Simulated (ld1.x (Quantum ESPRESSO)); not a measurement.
# Chlorine: generating and testing a TM potential, part 2 of 2

Task: generate the file, and judge it by its errors in other configurations, its logarithmic derivatives, its ghosts and its cutoff.

ld1.x (Quantum ESPRESSO) 7.5; LDA (PW92), scalar-relativistic. Step numbers count through all parts.

**3. Transferability test**

File Cl.test.in:

```
 &input
   title='Cl', zed=17., rel=1, dft='PW', iswitch=2,
   config='[Ne] 3s2 3p5 3d-2'
 /
 &test
   file_pseudo='Cl.UPF', nconf=10,
   configts(1)='3s2 3p5',
   configts(2)='3s2 3p4',
   configts(3)='3s2 3p3',
   configts(4)='3s2 3p2',
   configts(5)='3s1 3p6',
   configts(6)='3s2 3p4.5',
   configts(7)='3s1 3p5',
   configts(8)='3s2 3p5.3',
   configts(9)='3s2 3p5', lsdts(9)=1,
   configts(10)='3s2 3p4', lsdts(10)=1
 /
```

Started as:

```bash
ld1.x < Cl.test.in > Cl.test.out
```

Cl.test.out, the pseudopotential blocks:

```text
     ---------------------- Testing the pseudopotential ----------------------

     Cl
     scalar relativistic calculation

     atomic number is 17.00   valence charge is  7.00
     dft =PW   lsd =0 sic =0 latt =0  beta=0.20 tr2=1.0E-14
     mesh =1157 r(mesh) = 101.16842 xmin = -7.00 dx = 0.01250

     n l     nl             e AE (Ry)        e PS (Ry)    De AE-PS (Ry)
     1 0     3S   1( 2.00)       -1.52086       -1.52088        0.00002
     2 1     3P   1( 5.00)       -0.63955       -0.63954       -0.00002

     eps = 2.8E-15  iter =  4

     Etot =    -920.234044 Ry,    -460.117022 Ha,  -12520.422001 eV
     Etotps =   -34.382330 Ry,     -17.191165 Ha,    -467.795433 eV

     Ekin =      10.918846 Ry,       5.459423 Ha,     148.558473 eV
     Encl =     -65.441673 Ry,     -32.720836 Ha,    -890.379317 eV
     Ehrt =      25.280370 Ry,      12.640185 Ha,     343.956950 eV
     Ecxc =     -10.471895 Ry,      -5.235947 Ha,    -142.477385 eV
     (Ecc =      -4.349804 Ry,      -2.174902 Ha,     -59.182094 eV)
     Epseu=       5.332021 Ry,       2.666011 Ha,      72.545845 eV

     ---------------------- End of pseudopotential test ----------------------

     ---------------------- Testing the pseudopotential ----------------------

     Cl
     scalar relativistic calculation

     atomic number is 17.00   valence charge is  7.00
     dft =PW   lsd =0 sic =0 latt =0  beta=0.20 tr2=1.0E-14
     mesh =1157 r(mesh) = 101.16842 xmin = -7.00 dx = 0.01250

     n l     nl             e AE (Ry)        e PS (Ry)    De AE-PS (Ry)
     1 0     3S   1( 2.00)       -2.35651       -2.35512       -0.00139
     2 1     3P   1( 4.00)       -1.43393       -1.43280       -0.00113

     eps = 6.2E-15  iter = 14

     Etot =    -919.207340 Ry,    -459.603670 Ha,  -12506.452990 eV
     Etotps =   -33.356009 Ry,     -16.678004 Ha,    -453.831622 eV
     dEtot_ae =       1.026703 Ry
     dEtot_ps =       1.026321 Ry,   Delta E=       0.000382 Ry

     Ekin =      10.198906 Ry,       5.099453 Ha,     138.763189 eV
     Encl =     -58.958381 Ry,     -29.479191 Ha,    -802.169641 eV
     Ehrt =      19.839580 Ry,       9.919790 Ha,     269.931232 eV
     Ecxc =      -9.761266 Ry,      -4.880633 Ha,    -132.808789 eV
     (Ecc =      -4.349804 Ry,      -2.174902 Ha,     -59.182094 eV)
     Epseu=       5.325152 Ry,       2.662576 Ha,      72.452387 eV

     ---------------------- End of pseudopotential test ----------------------

     ---------------------- Testing the pseudopotential ----------------------

     Cl
     scalar relativistic calculation

     atomic number is 17.00   valence charge is  7.00
     dft =PW   lsd =0 sic =0 latt =0  beta=0.20 tr2=1.0E-14
     mesh =1157 r(mesh) = 101.16842 xmin = -7.00 dx = 0.01250

     n l     nl             e AE (Ry)        e PS (Ry)    De AE-PS (Ry)
     1 0     3S   1( 2.00)       -3.29796       -3.29367       -0.00429
     2 1     3P   1( 3.00)       -2.33464       -2.33094       -0.00371

     eps = 4.8E-15  iter =  9

     Etot =    -917.331154 Ry,    -458.665577 Ha,  -12480.926179 eV
     Etotps =   -31.481957 Ry,     -15.740978 Ha,    -428.333844 eV
     dEtot_ae =       2.902889 Ry
     dEtot_ps =       2.900373 Ry,   Delta E=       0.002516 Ry

     Ekin =       9.042456 Ry,       4.521228 Ha,     123.028880 eV
     Encl =     -51.399833 Ry,     -25.699916 Ha,    -699.330351 eV
     Ehrt =      14.590084 Ry,       7.295042 Ha,     198.508203 eV
     Ecxc =      -8.946595 Ry,      -4.473297 Ha,    -121.724624 eV
     (Ecc =      -4.349804 Ry,      -2.174902 Ha,     -59.182094 eV)
     Epseu=       5.231931 Ry,       2.615966 Ha,      71.184048 eV

     ---------------------- End of pseudopotential test ----------------------

     ---------------------- Testing the pseudopotential ----------------------

     Cl
     scalar relativistic calculation

     atomic number is 17.00   valence charge is  7.00
     dft =PW   lsd =0 sic =0 latt =0  beta=0.20 tr2=1.0E-14
     mesh =1157 r(mesh) = 101.16842 xmin = -7.00 dx = 0.01250

     n l     nl             e AE (Ry)        e PS (Ry)    De AE-PS (Ry)
     1 0     3S   1( 2.00)       -4.32509       -4.31630       -0.00879  !
     2 1     3P   1( 2.00)       -3.32332       -3.31531       -0.00801  !

     eps = 2.2E-15  iter =  7

     Etot =    -914.509134 Ry,    -457.254567 Ha,  -12442.530639 eV
     Etotps =   -28.665449 Ry,     -14.332725 Ha,    -390.013308 eV
     dEtot_ae =       5.724910 Ry
     dEtot_ps =       5.716881 Ry,   Delta E=       0.008029 Ry

     Ekin =       7.438982 Ry,       3.719491 Ha,     101.212501 eV
     Encl =     -42.909039 Ry,     -21.454520 Ha,    -583.807217 eV
     Ehrt =       9.843143 Ry,       4.921572 Ha,     133.922783 eV
     Ecxc =      -8.062473 Ry,      -4.031237 Ha,    -109.695536 eV
     (Ecc =      -4.349804 Ry,      -2.174902 Ha,     -59.182094 eV)
     Epseu=       5.023938 Ry,       2.511969 Ha,      68.354161 eV

     ---------------------- End of pseudopotential test ----------------------

     ---------------------- Testing the pseudopotential ----------------------

     Cl
     scalar relativistic calculation

     atomic number is 17.00   valence charge is  7.00
     dft =PW   lsd =0 sic =0 latt =0  beta=0.20 tr2=1.0E-14
     mesh =1157 r(mesh) = 101.16842 xmin = -7.00 dx = 0.01250

     n l     nl             e AE (Ry)        e PS (Ry)    De AE-PS (Ry)
     1 0     3S   1( 1.00)       -1.56877       -1.56818       -0.00058
     2 1     3P   1( 6.00)       -0.67876       -0.67850       -0.00026

     eps = 8.1E-15  iter =  9

     Etot =    -919.348341 Ry,    -459.674170 Ha,  -12508.371395 eV
     Etotps =   -33.496756 Ry,     -16.748378 Ha,    -455.746588 eV
     dEtot_ae =       0.885703 Ry
     dEtot_ps =       0.885574 Ry,   Delta E=       0.000129 Ry

     Ekin =      11.933848 Ry,       5.966924 Ha,     162.368276 eV
     Encl =     -64.807703 Ry,     -32.403851 Ha,    -881.753714 eV
     Ehrt =      24.978174 Ry,      12.489087 Ha,     339.845369 eV
     Ecxc =     -10.400123 Ry,      -5.200061 Ha,    -141.500879 eV
     (Ecc =      -4.349804 Ry,      -2.174902 Ha,     -59.182094 eV)
     Epseu=       4.799047 Ry,       2.399523 Ha,      65.294360 eV

     ---------------------- End of pseudopotential test ----------------------

     ---------------------- Testing the pseudopotential ----------------------

     Cl
     scalar relativistic calculation

     atomic number is 17.00   valence charge is  7.00
     dft =PW   lsd =0 sic =0 latt =0  beta=0.20 tr2=1.0E-14
     mesh =1157 r(mesh) = 101.16842 xmin = -7.00 dx = 0.01250

     n l     nl             e AE (Ry)        e PS (Ry)    De AE-PS (Ry)
     1 0     3S   1( 2.00)       -1.92368       -1.92316       -0.00052
     2 1     3P   1( 4.50)       -1.02184       -1.02142       -0.00042

     eps = 2.4E-15  iter = 11

     Etot =    -919.820071 Ry,    -459.910036 Ha,  -12514.789615 eV
     Etotps =   -33.968416 Ry,     -16.984208 Ha,    -462.163849 eV
     dEtot_ae =       0.413973 Ry
     dEtot_ps =       0.413914 Ry,   Delta E=       0.000059 Ry

     Ekin =      10.613018 Ry,       5.306509 Ha,     144.397464 eV
     Encl =     -62.347500 Ry,     -31.173750 Ha,    -848.280955 eV
     Ehrt =      22.561033 Ry,      11.280516 Ha,     306.958485 eV
     Ecxc =     -10.132332 Ry,      -5.066166 Ha,    -137.857405 eV
     (Ecc =      -4.349804 Ry,      -2.174902 Ha,     -59.182094 eV)
     Epseu=       5.337366 Ry,       2.668683 Ha,      72.618561 eV

     ---------------------- End of pseudopotential test ----------------------

     ---------------------- Testing the pseudopotential ----------------------

     Cl
     scalar relativistic calculation

     atomic number is 17.00   valence charge is  7.00
     dft =PW   lsd =0 sic =0 latt =0  beta=0.20 tr2=1.0E-14
     mesh =1157 r(mesh) = 101.16842 xmin = -7.00 dx = 0.01250

     n l     nl             e AE (Ry)        e PS (Ry)    De AE-PS (Ry)
     1 0     3S   1( 1.00)       -2.40329       -2.40122       -0.00207
     2 1     3P   1( 5.00)       -1.47430       -1.47284       -0.00146

     eps = 9.5E-15  iter = 15

     Etot =    -918.281531 Ry,    -459.140765 Ha,  -12493.856706 eV
     Etotps =   -32.430622 Ry,     -16.215311 Ha,    -441.241091 eV
     dEtot_ae =       1.952513 Ry
     dEtot_ps =       1.951708 Ry,   Delta E=       0.000805 Ry

     Ekin =      11.280921 Ry,       5.640460 Ha,     153.484743 eV
     Encl =     -58.347348 Ry,     -29.173674 Ha,    -793.856108 eV
     Ehrt =      19.573788 Ry,       9.786894 Ha,     266.314953 eV
     Ecxc =      -9.690385 Ry,      -4.845192 Ha,    -131.844401 eV
     (Ecc =      -4.349804 Ry,      -2.174902 Ha,     -59.182094 eV)
     Epseu=       4.752402 Ry,       2.376201 Ha,      64.659722 eV

     ---------------------- End of pseudopotential test ----------------------

     ---------------------- Testing the pseudopotential ----------------------

     Cl
     scalar relativistic calculation

     atomic number is 17.00   valence charge is  7.00
     dft =PW   lsd =0 sic =0 latt =0  beta=0.20 tr2=1.0E-14
     mesh =1157 r(mesh) = 101.16842 xmin = -7.00 dx = 0.01250

     n l     nl             e AE (Ry)        e PS (Ry)    De AE-PS (Ry)
     1 0     3S   1( 2.00)       -1.29600       -1.29620        0.00020
     2 1     3P   1( 5.30)       -0.42664       -0.42675        0.00010

     eps = 1.8E-15  iter =  6

     Etot =    -920.393623 Ry,    -460.196812 Ha,  -12522.593189 eV
     Etotps =   -34.541939 Ry,     -17.270970 Ha,    -469.967023 eV
     dEtot_ae =      -0.159579 Ry
     dEtot_ps =      -0.159609 Ry,   Delta E=       0.000030 Ry

     Ekin =      11.050518 Ry,       5.525259 Ha,     150.349962 eV
     Encl =     -67.139137 Ry,     -33.569568 Ha,    -913.474490 eV
     Ehrt =      26.881539 Ry,      13.440769 Ha,     365.741968 eV
     Ecxc =     -10.657240 Ry,      -5.328620 Ha,    -144.999140 eV
     (Ecc =      -4.349804 Ry,      -2.174902 Ha,     -59.182094 eV)
     Epseu=       5.322381 Ry,       2.661190 Ha,      72.414677 eV

     ---------------------- End of pseudopotential test ----------------------

     ---------------------- Testing the pseudopotential ----------------------

     Cl
     scalar relativistic calculation

     atomic number is 17.00   valence charge is  7.00
     dft =PW   lsd =1 sic =0 latt =0  beta=0.20 tr2=1.0E-14
     mesh =1157 r(mesh) = 101.16842 xmin = -7.00 dx = 0.01250

     n l     nl             e AE (Ry)        e PS (Ry)    De AE-PS (Ry)
     1 0     3S   1( 1.00)       -1.55074       -1.55130        0.00056
     2 1     3P   1( 3.00)       -0.66618       -0.66642        0.00024
     1 0     3S   2( 1.00)       -1.48554       -1.48496       -0.00057
     2 1     3P   2( 2.00)       -0.60828       -0.60798       -0.00031

     eps = 8.4E-15  iter =  8

     Etot =    -920.248501 Ry,    -460.124250 Ha,  -12520.618696 eV
     Etotps =   -34.396926 Ry,     -17.198463 Ha,    -467.994024 eV
     dEtot_ae =      -0.014457 Ry
     dEtot_ps =      -0.014596 Ry,   Delta E=       0.000139 Ry

     Ekin =      10.926931 Ry,       5.463466 Ha,     148.668477 eV
     Encl =     -65.458081 Ry,     -32.729040 Ha,    -890.602556 eV
     Ehrt =      25.290103 Ry,      12.645051 Ha,     344.089378 eV
     Ecxc =     -10.489233 Ry,      -5.244616 Ha,    -142.713279 eV
     (Ecc =      -4.349804 Ry,      -2.174902 Ha,     -59.182094 eV)
     Epseu=       5.333352 Ry,       2.666676 Ha,      72.563957 eV

     ---------------------- End of pseudopotential test ----------------------

     ---------------------- Testing the pseudopotential ----------------------

     Cl
     scalar relativistic calculation

     atomic number is 17.00   valence charge is  7.00
     dft =PW   lsd =1 sic =0 latt =0  beta=0.20 tr2=1.0E-14
     mesh =1157 r(mesh) = 101.16842 xmin = -7.00 dx = 0.01250

     n l     nl             e AE (Ry)        e PS (Ry)    De AE-PS (Ry)
     1 0     3S   1( 1.00)       -2.41888       -2.41864       -0.00024
     2 1     3P   1( 3.00)       -1.49148       -1.49090       -0.00058
     1 0     3S   2( 1.00)       -2.26914       -2.26646       -0.00268
     2 1     3P   2( 1.00)       -1.35391       -1.35211       -0.00180

     eps = 7.0E-15  iter =  8

     Etot =    -919.275642 Ry,    -459.637821 Ha,  -12507.382278 eV
     Etotps =   -33.424928 Ry,     -16.712464 Ha,    -454.769316 eV
     dEtot_ae =       0.958402 Ry
     dEtot_ps =       0.957402 Ry,   Delta E=       0.001000 Ry

     Ekin =      10.233701 Ry,       5.116851 Ha,     139.236602 eV
     Encl =     -59.023879 Ry,     -29.511939 Ha,    -803.060784 eV
     Ehrt =      19.873185 Ry,       9.936592 Ha,     270.388454 eV
     Ecxc =      -9.840359 Ry,      -4.920180 Ha,    -133.884909 eV
     (Ecc =      -4.349804 Ry,      -2.174902 Ha,     -59.182094 eV)
     Epseu=       5.332424 Ry,       2.666212 Ha,      72.551321 eV

     ---------------------- End of pseudopotential test ----------------------
```

Energies count from the reference configuration 3s2 3p5; the error is all-electron less pseudo. Spin-polarised rows fill open shells by Hund's rule and count from the unpolarised reference.

```tsv
valence configuration	charge	ΔE all-electron (eV)	error AE − PS (meV)
3s2 3p4	+1	13.969	+5.2
3s2 3p3	+2	39.496	+34
3s2 3p2	+3	77.891	+109
3s1 3p6	0	12.051	+1.8
3s2 3p4.5	+0.5	5.632	+0.8
3s1 3p5	+1	26.565	+11
3s2 3p5.3	-0.3	-2.171	+0.4
3s2 3p5 (spin-polarised)	0	-0.197	+1.9
3s2 3p4 (spin-polarised)	+1	13.040	+14
```

**4. Scattering by logarithmic derivatives**

Taken from the files of the generation run. The phase is arctan(r·u′/u) with u = r·R, unwrapped, with energies in Ry. A pole is an energy at which the radial function vanishes at the test radius. The pseudo phase is shifted by a multiple of π to meet the all-electron one at the reference energy. Levels narrower than the energy grid can be missing from the poles. The last column is the largest difference on the grid between −1 and +1 Ry.

```tsv
channel	radius (bohr)	reference (Ry)	poles AE	poles PS	window around the reference with phases within 0.05 rad (Ry)	largest difference near zero (rad)
s	1.51	-1.52	3.23	2.51	below 2.9	0.015
p	1.51	-0.64	4.44	3.98	the whole range	0.008
d	1.51	0.40	none	none	the whole range	0.000
```

Phases (rad) along the scan:

```
E (Ry)    s AE    s PS    d AE    d PS
 -4.00   0.955   0.948   1.245   1.245
 -3.52   0.837   0.830   1.225   1.225
 -3.04   0.659   0.651   1.201   1.201
 -2.56   0.381   0.375   1.172   1.172
 -2.08  -0.023  -0.026   1.135   1.135
 -1.60  -0.472  -0.472   1.088   1.088
 -1.12  -0.825  -0.826   1.025   1.025
 -0.64  -1.056  -1.060   0.936   0.936
 -0.16  -1.206  -1.213   0.804   0.804
  0.32  -1.308  -1.319   0.594   0.594
  0.80  -1.381  -1.395   0.253   0.253
  1.28  -1.435  -1.455  -0.229  -0.229
  1.76  -1.479  -1.504  -0.693  -0.691
  2.24  -1.514  -1.547  -1.007  -1.005
  2.72  -1.544  -1.588  -1.200  -1.199
  3.20  -1.569  -1.631  -1.325  -1.323
  3.68  -1.592  -1.680  -1.412  -1.410
  4.16  -1.613  -1.749  -1.476  -1.474
  4.64  -1.633  -1.874  -1.526  -1.524
```

**5. Cutoff and ghost test in a Bessel basis**

This step uses the generator's waves and projectors in a separate script. Basis: spherical Bessel functions vanishing at 20 bohr, q² up to the cutoff; potential fixed at the reference.

All-electron valence levels (Ry): 3s -1.5209, 3p -0.6395. The lowest levels of each channel (Ry) by cutoff; the last column sums, over occupied levels, occupation times the distance from the level at 400 Ry. A positive value at high cutoff is not a bound level.

```
cutoff (Ry)     s #1     p #1    d #1    f #1  Σ f·Δε (mRy)
          8  -1.3715  -0.5686  0.0757  0.1195         653.7
         15  -1.4535  -0.6220  0.0756  0.1195         222.9
         30  -1.5147  -0.6227  0.0755  0.1195          97.0
         45  -1.5161  -0.6244  0.0755  0.1195          85.8
         60  -1.5195  -0.6300  0.0755  0.1195          50.7
         90  -1.5207  -0.6384  0.0754  0.1195           6.1
        140  -1.5209  -0.6392  0.0754  0.1195           2.0
        160  -1.5210  -0.6394  0.0754  0.1195           0.7
        200  -1.5210  -0.6395  0.0754  0.1195           0.3
        400  -1.5210  -0.6396  0.0754  0.1195           0.0
```

The sum stays within 10 mRy from 90 Ry and within 1 mRy from 160 Ry. The sum leaves out empty levels, which can need more. Ghost test: no level below the all-electron spectrum of its channel (s, p, d, f tested).

**6. Results**

What follows sums up all 2 parts.

```
                                                quantity                  value
               cutoffs for 10 and 1 mRy, occupied levels       90 Ry and 160 Ry
                                            bound ghosts             none found
         largest test error (AE − PS), unpolarised tests  +109 meV, for 3s2 3p2
largest phase difference near zero energy, channels read              0.015 rad
```

In words: The worst unpolarised test, 3s2 3p2, is off by 109 meV on 77.9 eV; by total energies transferability rates as fair for so large an energy. That test lies far up in energy; among those under 40 eV, nearer to bonding, the largest error is 34 meV. It counts as hard, with 90 Ry needed at the looser tolerance. The slowest occupied level is 3p: taken alone it needs 100 Ry to come within 1 mRy, against 70 Ry for 3s. No bound ghost shows below the valence levels. Near zero energy the phases of the channels with partial waves agree within 0.015 rad.

Run time: the run behind this took 1.3 s of wall time on one thread of Arm Neoverse V1. The machine was shared with other jobs.
